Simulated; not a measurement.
# YSi3Ir: a trial structure relaxed

Where does YSi3Ir go from the start given, hexagonal perovskite (2H) type (P6_3/mmc, No. 194)?

Computed with an electronic-structure code (DFT PBE, scalar-relativistic, plane waves, PAW, unless a step's input says otherwise).

1 further run of the same task is left out (it didn't finish).

## (1) The structure to begin with

The structure is hexagonal, space group P6_3/mmc (No. 194). The conventional cell has a = 6.151 Å, b = 6.151 Å, c = 5.255 Å, α = 90.00°, β = 90.00°, γ = 120.00°. Around Y (site symmetry -3m) lie 6 Si at 2.04 Å. Around Si (site symmetry mm2) lie 2 Y at 2.04 Å. Ir (site symmetry -6m2) is surrounded by 12 Si at 3.08 to 3.30 Å.

As a file:

```cif
data_structure
_symmetry_space_group_name_H-M 'P6_3/mmc'
_symmetry_Int_Tables_number 194
_cell_length_a 6.1507
_cell_length_b 6.1507
_cell_length_c 5.2549
_cell_angle_alpha 90.000
_cell_angle_beta 90.000
_cell_angle_gamma 120.000
_cell_volume 172.17
loop_
_atom_site_label
_atom_site_type_symbol
_atom_site_symmetry_multiplicity
_atom_site_Wyckoff_symbol
_atom_site_fract_x
_atom_site_fract_y
_atom_site_fract_z
_atom_site_occupancy
Y1 Y 2 a 0.00000 0.00000 0.50000 1
Si1 Si 6 h 0.14600 0.29200 0.25000 1
Ir1 Ir 2 d 0.33333 0.66667 0.75000 1
```

## (2) Quick check of gap, pressure and forces

The input, input.yaml:

```yaml
crystal:
  lattice:
    - [6.1507442168, 0.0, 0.0]
    - [-3.0753721084, 5.326700744, 0.0]
    - [0.0, 0.0, 5.2548987004]
  atoms:
    - { symbol: "Y", position: [0.0, 0.0, 0.5] }
    - { symbol: "Y", position: [0.0, 0.0, 0.0] }
    - { symbol: Si, position: [0.146, 0.2919999999, 0.25] }
    - { symbol: Si, position: [0.854, 0.146, 0.75] }
    - { symbol: Si, position: [0.854, 0.7080000001, 0.75] }
    - { symbol: Si, position: [0.146, 0.854, 0.25] }
    - { symbol: Si, position: [0.7080000001, 0.854, 0.25] }
    - { symbol: Si, position: [0.2919999999, 0.146, 0.75] }
    - { symbol: Ir, position: [0.3333333333, 0.6666666667, 0.75] }
    - { symbol: Ir, position: [0.6666666667, 0.3333333333, 0.25] }
basis:
  ecutwfc: 420
kpoints:
  mp_grid: { grid: [3, 3, 4] }
hamiltonian:
  xc: pbe
scf:
  occupations: { method: gaussian, width: 0.1 }
  lower_state_search: "off"
output:
  forces: true
  stress: true
  eigenvalues: true
```

Started as:

```bash
$ dft run input.yaml --threads 1 --pin off --max-ram 2560MiB --backend cpu --events-out ev --progress --plain --runs-dir out
```

What it wrote, cut to the lines that bear on the results:

```text
[...]
SCF converged after 8 iterations
Free energy (F): -35338.149851 eV
[...]
E sigma→0 (E₀):  -35338.115950 eV
Entropy (-TS):   -0.067803 eV (-6.780 meV/atom)
Fermi energy:    12.051409 eV
[...]
--- Forces (eV/Å), atoms counted from 1 ---
  atom   1  Y      0.00000000    -0.00000000     0.00000000
  atom   2  Y      0.00000000    -0.00000000    -0.00000000
  atom   3  Si     0.00000000    14.95551106     0.00000000
  atom   4  Si   -12.95185251     7.47775553     0.00000000
  atom   5  Si     0.00000000   -14.95551106     0.00000000
  atom   6  Si    12.95185251    -7.47775553     0.00000000
  atom   7  Si   -12.95185251    -7.47775553     0.00000000
  atom   8  Si    12.95185251     7.47775553     0.00000000
[...]
--- Stress (GPa, compression-positive) ---
       37.968669       0.000000       0.000000
        0.000000      37.968669       0.000000
        0.000000       0.000000     100.871501
  P = ⅓ Tr σ = 58.9363 GPa (589.363 kbar)
--- Band table (eV; the first three rows and the last of 9) ---
[...]
```

Run time: 5.3 s. Hardware: 1 thread of Arm Neoverse V1, shared host; peak memory 0.42 GiB.

From the probe: pressure 58.9 GPa, largest force 14.96 eV/Å, gap on this mesh none (metal). With stress or forces this large, a rough relaxation on a coarse mesh goes ahead of the careful one.

(Continued in part 2 of 3.)
